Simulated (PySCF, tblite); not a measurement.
**CH8Ge2O2Si: geometry, infrared bands and NMR shifts**

Wanted: the infrared bands and NMR shifts of CH8Ge2O2Si (`O[SiH2][Ge@@H]1[CH2][O][GeH2]1`), by calculation.

Programs: tblite 0.8.0 and PySCF 2.14.0, with density-fitted response routines of our own. Each step states its level of theory. These are calculated values for one molecule in the gas phase, unless marked as measured. Atoms are numbered from 0 throughout.

### 1 The starting structure

14 atoms, charge 0, multiplicity 1; geometry from: force field or distance geometry start.

Bonds of the start (Å): O0–Si1 1.71, Si1–Ge2 2.30, Ge2–C3 1.98, C3–O4 1.43, O4–Ge5 1.79, Ge5–Ge2 2.31, O0–H6 0.99, Si1–H7 1.46, Si1–H8 1.49, Ge2–H9 1.55, C3–H10 1.10, C3–H11 1.11, Ge5–H12 1.55, Ge5–H13 1.55.

### 2 Optimising the geometry with GFN2-xTB

The job: settings as JSON, then the geometry in Å.

```
{"job": {"kind": "relax", "xc": "GFN2-xTB", "basis": "xTB"}, "charge": 0, "multiplicity": 1}
O      1.810500     1.781200     0.134500
Si     2.045700     0.162300    -0.362400
Ge     0.025500    -0.941900    -0.441900
C     -1.444300     0.251700    -1.024800
O     -2.213300     0.507800     0.159000
Ge    -1.315400    -0.442300     1.377700
H      1.412600     1.718900     1.039300
H      2.681800     0.141900    -1.678900
H      2.932800    -0.522200     0.615400
H     -0.082900    -2.403000    -0.941500
H     -1.036900     1.190100    -1.425200
H     -2.076600    -0.266300    -1.774900
H     -2.138700    -1.653600     1.892500
H     -0.601500     0.474900     2.409100
```

Started as:

```sh
$ OMP_NUM_THREADS=1 python probes_run.py task.json out
```

This one command runs all jobs of the session in turn.

Log:

```text
step      E/eV     max force
  0    -542.95413    2.535
  1    -543.12625    1.457
  2    -543.24144    1.455
  3    -543.30706    1.074
  4    -543.47779    1.097
  5    -543.53545    0.872
  6    -543.59121    0.562
  7    -543.61847    0.431
  8    -543.64622    0.411
  9    -543.66590    0.409
 10    -543.68461    0.372
 11    -543.69455    0.290
 12    -543.69902    0.174
 13    -543.70233    0.167
 14    -543.70580    0.211
 15    -543.70961    0.252
 16    -543.71394    0.231
 17    -543.71777    0.219
 18    -543.72065    0.124
 19    -543.72285    0.187
 20    -543.72502    0.192
 21    -543.72711    0.136
 22    -543.72852    0.096
 23    -543.72936    0.084
 24    -543.73007    0.081
 25    -543.73087    0.071
 26    -543.73173    0.084
 27    -543.73258    0.085
 28    -543.73349    0.099
 29    -543.73444    0.079
 30    -543.73522    0.063
 31    -543.73567    0.050
 32    -543.73594    0.044
 33    -543.73618    0.045
 34    -543.73649    0.054
 35    -543.73685    0.063
 36    -543.73721    0.045
 37    -543.73749    0.039
 38    -543.73770    0.032
 39    -543.73786    0.053
 40    -543.73801    0.033
 41    -543.73820    0.030
 42    -543.73839    0.026
 43    -543.73852    0.031
 44    -543.73870    0.032
 45    -543.73894    0.047
 46    -543.73922    0.048
 47    -543.73946    0.037
 48    -543.73966    0.044
 49    -543.73988    0.048
 50    -543.74024    0.059
 51    -543.74082    0.071
 52    -543.74158    0.072
 53    -543.74225    0.069
 54    -543.74283    0.064
 55    -543.74342    0.065
 56    -543.74389    0.072
 57    -543.74432    0.070
 58    -543.74484    0.084
 59    -543.74538    0.061
 60    -543.74592    0.078
 61    -543.74647    0.073
 62    -543.74690    0.055
 63    -543.74726    0.072
 64    -543.74766    0.070
 65    -543.74807    0.067
 66    -543.74839    0.041
 67    -543.74863    0.038
 68    -543.74887    0.049
 69    -543.74928    0.087
 70    -543.74986    0.112
 71    -543.75054    0.106
 72    -543.75115    0.068
 73    -543.75165    0.046
 74    -543.75204    0.056
 75    -543.75215    0.124
 76    -543.75253    0.038
 77    -543.75272    0.037
 78    -543.75299    0.036
 79    -543.75317    0.039
 80    -543.75345    0.043
 81    -543.75382    0.053
 82    -543.75421    0.052
 83    -543.75458    0.047
 84    -543.75485    0.037
 85    -543.75502    0.025
 86    -543.75514    0.027
 87    -543.75526    0.029
 88    -543.75537    0.026
 89    -543.75545    0.018
 90    -543.75552    0.035
 91    -543.75559    0.023
 92    -543.75568    0.018
 93    -543.75573    0.011
 94    -543.75576    0.013
 95    -543.75579    0.018
 96    -543.75581    0.020
 97    -543.75585    0.017
 98    -543.75587    0.013
 99    -543.75589    0.010
100    -543.75591    0.014
101    -543.75592    0.018
102    -543.75595    0.025
103    -543.75600    0.032
104    -543.75608    0.030
105    -543.75615    0.019
106    -543.75618    0.013
107    -543.75619    0.011
108    -543.75620    0.010
109    -543.75623    0.013
110    -543.75626    0.022
111    -543.75632    0.027
112    -543.75638    0.028
113    -543.75644    0.026
114    -543.75648    0.017
115    -543.75651    0.015
116    -543.75654    0.014
117    -543.75656    0.010
```

Step by step: (not every step is listed)

```
step  energy from step 0 (eV)  largest force (eV/Å)
   0                   0.0000                2.5350
   1                  -0.1721                1.4566
   2                  -0.2873                1.4551
   3                  -0.3529                1.0743
   4                  -0.5237                1.0973
   5                  -0.5813                0.8719
   6                  -0.6371                0.5622
   7                  -0.6643                0.4312
   8                  -0.6921                0.4112
  18                  -0.7665                0.1240
  28                  -0.7794                0.0991
  38                  -0.7836                0.0316
  48                  -0.7855                0.0440
  58                  -0.7907                0.0840
  68                  -0.7947                0.0493
  78                  -0.7989                0.0362
  88                  -0.8012                0.0264
  98                  -0.8017                0.0127
 108                  -0.8021                0.0105
 112                  -0.8023                0.0283
 113                  -0.8023                0.0259
 114                  -0.8024                0.0171
 115                  -0.8024                0.0153
 116                  -0.8024                0.0144
 117                  -0.8024                0.0096
```

Close pairs (by a distance rule), those that changed most:

```
   bond  before (Å)  after (Å)  change (Å)
Ge2–Ge5       2.315      2.454      +0.139
 O0–Si1       1.710      1.618      -0.092
Si1–Ge2       2.304      2.385      +0.081
 Ge2–C3       1.981      2.028      +0.047
  O0–H6       0.990      0.954      -0.036
 O4–Ge5       1.787      1.823      +0.036
  C3–O4       1.435      1.411      -0.023
 Si1–H8       1.487      1.465      -0.022
```

The end geometry stands in the next job.

### 3 Harmonic vibrations with GFN2-xTB

The job: settings as JSON, then the geometry in Å.

```
{"job": {"kind": "ir", "xc": "GFN2-xTB", "basis": "xTB"}, "charge": 0, "multiplicity": 1}
O      2.299093     1.702999    -0.097892
Si     2.337916     0.120097    -0.430560
Ge     0.114979    -0.740257    -0.355271
C     -1.546237     0.250181    -0.966240
O     -2.371528     0.217636     0.178286
Ge    -1.477260    -0.649016     1.509775
H      1.851188     2.071861     0.659631
H      2.884843     0.103143    -1.777750
H      3.177119    -0.598899     0.530971
H      0.041117    -2.174684    -0.917277
H     -1.350446     1.291356    -1.252315
H     -2.057762    -0.226314    -1.810387
H     -2.453300    -1.718588     2.017339
H     -1.450401     0.350012     2.689522
```

Log:

```text
mode    cm-1     km/mol
  1      19.4      0.65
  2      33.7      4.97
  3      56.5      3.89
  4     108.5      2.02
  5     164.9      1.40
  6     209.3     10.74
  7     240.7    128.69
  8     262.3      9.82
  9     297.3     13.12
 10     341.1     16.45
 11     429.6     23.53
 12     472.8     92.97
 13     509.9    178.38
 14     546.7     17.86
 15     568.4    382.75
 16     581.1     20.31
 17     597.6     22.79
 18     636.8    108.08
 19     701.9    292.39
 20     743.5    337.87
 21     766.0    223.31
 22     779.6    286.18
 23     841.0    388.88
 24     912.0    154.37
 25    1009.6    163.98
 26    1160.1      5.45
 27    1209.0     19.27
 28    1470.1      1.41
 29    1646.1    472.10
 30    1720.0    617.82
 31    1764.8    946.19
 32    2220.7    282.66
 33    2323.6    242.84
 34    2853.2     71.12
 35    2886.9     51.18
 36    3646.2     17.25
```

Which atoms move in the most intense modes:

```
cm⁻¹  km/mol                                 atoms
 568   382.8                               H9 67 %
 702   292.4                      H8 55 %, H7 27 %
 744   337.9  H8 23 %, H7 20 %, H11 16 %, H10 13 %
 780   286.2   H6 21 %, H8 14 %, H9 11 %, H11 11 %
 841   388.9                    H13 48 %, H12 44 %
1646   472.1                    H13 77 %, H12 19 %
1720   617.8                               H9 93 %
1765   946.2                    H12 76 %, H13 21 %
```

### 4 Nuclear shieldings: PBE0/pcSseg-1

The job, as its differences from that of step 3:

```diff
@@ -1,2 +1,2 @@
-{"job": {"kind": "ir", "xc": "GFN2-xTB", "basis": "xTB"}, "charge": 0, "multiplicity": 1}
+{"job": {"kind": "nmr", "xc": "PBE0", "basis": "pcSseg-1"}, "charge": 0, "multiplicity": 1}
 O      2.299093     1.702999    -0.097892
```

Level: GIAO PBE0/pcSseg-1 NMR shielding, non-relativistic, gas phase.

Log:

```text
coarse grid: 56560 points
cycle   1  E = -4635.3005763216  dE = -6.980e-01  |g| = 1.540e+00  |ddm| = 3.628e+00
cycle   2  E = -4634.4452501382  dE =  8.553e-01  |g| = 2.505e+00  |ddm| = 2.961e+00
cycle   3  E = -4635.5077680262  dE = -1.063e+00  |g| = 5.366e-01  |ddm| = 2.566e+00
cycle   4  E = -4635.5601289720  dE = -5.236e-02  |g| = 1.394e-01  |ddm| = 4.771e-01
cycle   5  E = -4635.5624617371  dE = -2.333e-03  |g| = 5.532e-02  |ddm| = 1.405e-01
cycle   6  E = -4635.5630109550  dE = -5.492e-04  |g| = 1.399e-02  |ddm| = 5.018e-02
cycle   7  E = -4635.5630384494  dE = -2.749e-05  |g| = 2.684e-03  |ddm| = 1.171e-02
cycle   8  E = -4635.5630401591  dE = -1.710e-06  |g| = 4.178e-04  |ddm| = 3.854e-03
final grid: 114608 points
cycle   9  E = -4635.5631006509  dE = -5.345e-08  |g| = 4.278e-04  |ddm| = 1.749e-03
cycle  10  E = -4635.5631006345  dE =  1.647e-08  |g| = 5.360e-04  |ddm| = 8.753e-04
cycle  11  E = -4635.5631006915  dE = -5.705e-08  |g| = 7.279e-05  |ddm| = 4.455e-04
cycle  12  E = -4635.5631006925  dE = -9.386e-10  |g| = 1.771e-05  |ddm| = 6.693e-05
converged SCF energy = -4635.5631006925

GIAO shielding tensors (ppm)
atom      isotropic    diamagn.    paramagn.     s11        s22        s33       span
  0 O      329.638     387.629     -57.991    280.267    338.896    369.751     89.484
  1 Si     371.819     877.428    -505.610    312.672    346.286    456.497    143.825
  2 Ge    1433.606    2759.330   -1325.724   1116.421   1465.917   1718.480    602.059
  3 C      112.147     247.838    -135.691     53.710    102.595    180.137    126.427
  4 O      267.086     402.315    -135.229    165.050    217.911    418.298    253.248
  5 Ge    1294.093    2756.420   -1462.327   1088.176   1195.452   1598.651    510.475
  6 H       30.601      32.369      -1.767     22.269     26.614     42.922     20.653
  7 H       26.160      27.432      -1.272     22.082     25.224     31.173      9.091
  8 H       25.917      27.346      -1.429     21.886     24.975     30.889      9.003
  9 H       25.846      30.059      -4.213     20.857     21.870     34.810     13.953
 10 H       26.373      31.049      -4.676     21.249     26.267     31.601     10.352
 11 H       26.481      30.052      -3.571     21.404     25.760     32.279     10.874
 12 H       25.202      28.225      -3.023     19.056     21.002     35.549     16.494
 13 H       25.316      28.716      -3.399     19.767     21.033     35.148     15.381
```

Run time: 74 s. Hardware: 1 thread of Arm Neoverse N1, shared host; peak memory 1 GiB.

Shifts follow as δ = σ(reference) − σ, with reference shieldings (ppm) from runs at the same level and on the same kind of geometry: 1H TMS 31.72, 13C TMS 186.9, 29Si TMS 349.2, 17O H2O 336.1, 73Ge GeMe4 1331. The references are single molecules in the gas phase, so shifts against H2O, NH3, PH3, H3PO4 or CFCl3 are not on the usual liquid scales and can be off by tens of ppm.

```
atoms                                                        environment  σ (ppm)  δ (ppm)
   C3                                         sp3 CH2 bonded to Ge and O    112.1     74.8
  H12      hydrogen on a germanium bonded to Ge, O, in a 4-membered ring    25.20     6.51
  H13      hydrogen on a germanium bonded to Ge, O, in a 4-membered ring    25.32     6.40
   H9  hydrogen on a germanium bonded to C, Ge, Si, in a 4-membered ring    25.85     5.87
   H8                              hydrogen on a silicon bonded to Ge, O    25.92     5.80
   H7                              hydrogen on a silicon bonded to Ge, O    26.16     5.56
  H10                          hydrogen on an sp3 CH2 bonded to Ge and O    26.37     5.34
  H11                          hydrogen on an sp3 CH2 bonded to Ge and O    26.48     5.24
   H6                                 hydrogen on an oxygen bonded to Si    30.60     1.12
   O4                       oxygen bonded to C, Ge, in a 4-membered ring    267.1     69.0
   O0                                             oxygen bonded to Si, H    329.6      6.4
  Si1                                       silicon bonded to Ge, O, 2 H    371.8    -22.7
  Ge5               germanium bonded to Ge, O, 2 H, in a 4-membered ring     1294       37
  Ge2             germanium bonded to C, Ge, Si, H, in a 4-membered ring     1434     -103
```

The run also stored atomic charges by several schemes (e):

```
atoms  Mulliken    IAO  Hirshfeld  ESP fit
   O0     -0.55  -0.79      -0.31    -0.64
  Si1      0.82   0.80       0.33     0.54
  Ge2     -0.28   0.13       0.16    -0.12
   C3     -0.06  -0.24      -0.08     0.19
   O4     -0.68  -0.62      -0.27    -0.46
  Ge5      0.46   0.57       0.30     0.30
```

Mayer bond orders: O0–Si1 1.01, Si1–Ge2 0.82, Ge2–C3 0.93, C3–O4 0.92, O4–Ge5 0.79, Ge5–Ge2 0.90.

Ring of atoms Ge2, C3, O4, Ge5: NICS(0) 0.5, NICS(1) 0.5, NICS(1)zz 8.2 ppm (means of both faces).

The fields below are evaluated on a grid from the run's orbitals.

Frontier orbitals at PBE0/pcSseg-1, with the share of their density that lies nearest to each atom:

```
orbital  energy (eV)                                      lies on
   HOMO        -7.32                   O4 38 %; Ge2 18 %; C3 11 %
   LUMO        -1.20  Ge2, Ge5 about 24 % each; H12 13 %; Si1 8 %
```

ELF in a plane through or near 4 of the atoms.

Ten even steps from ' ' (0.00) to '@' (1.00):
```
                                                        
                                                        
                                                        
                                ..++==..                
                                **@@@@**                
        ++@@@@%%::            ..##@@@@**                
      ++@@@@@@@@##    ....::--::++##**..                
    ..%%@@@@@@@@@@==--==--::--**++--                    
      ##@@@@@@@@##++####..==--::==..  ::::..            
      ..++%%**..**..##%%::****..::....::::              
        ..::..::**==++@@::::::--**--::::..              
        ..++##**::::++**++++##%%==--**::++##%%##--      
        --##@@@@@@**::::--++##%%::++**::##@@@@@@++      
        --%%@@@@%%==      ::++++--....--%%@@@@%%==      
        ..++####**::        ..::::------==****++..      
              ..                ..::::..                
                                  ..                    
                                                        
                                                        
                                                        
```
The map spans 11.5 Å across and 9.8 Å up, centred on the molecule. Atoms in the plane (x, y in Å): Si1 (-2.3, -0.1), Ge2 (0.0, 0.3), Ge5 (1.9, -1.1), H7 (-3.2, 1.1).

On the surface of density 0.002 e/bohr³ the electrostatic potential runs from -1.72 V near O4 to 2.37 V near H6.

### 5 Summary of results

```
                                 quantity                                               value
strongest single infrared mode (GFN2-xTB)                               1765 cm⁻¹, 946 km/mol
             zero-point energy (GFN2-xTB)                                       49.6 kcal/mol
   13C shifts against TMS (PBE0/pcSseg-1)                                            74.8 ppm
    1H shifts against TMS (PBE0/pcSseg-1)  6.51, 6.40, 5.87, 5.80, 5.56, 5.34, 5.24, 1.12 ppm
   17O shifts against H2O (PBE0/pcSseg-1)                                       69.0, 6.4 ppm
  29Si shifts against TMS (PBE0/pcSseg-1)                                           -22.7 ppm
73Ge shifts against GeMe4 (PBE0/pcSseg-1)                                        37, -103 ppm
    surface potential, least and greatest                                  -1.72 V and 2.37 V
```

**Reading.** Relaxing lowered the energy by 0.802 eV in 117 steps; the close pair that moved most is Ge2–Ge5, from 2.315 to 2.454 Å. All 36 modes are real, so the xTB geometry is a minimum. The strongest single mode, at 1765 cm⁻¹, moves mainly H12. GFN2-xTB is a fitted tight-binding method: band positions and strengths are rough. Its intensities can rank the bands wrongly. At PBE0/pcSseg-1: The widest tensor belongs to Ge2: span 602 ppm, with a paramagnetic part of -1326 ppm. By nearest atom (PBE0/pcSseg-1), the HOMO sits on O4 38 %; Ge2 18 % and the LUMO on Ge2, Ge5 about 24 % each; H12 13 %. Spin-orbit coupling is left out, which matters for shieldings and couplings at and beside the heavy atoms.
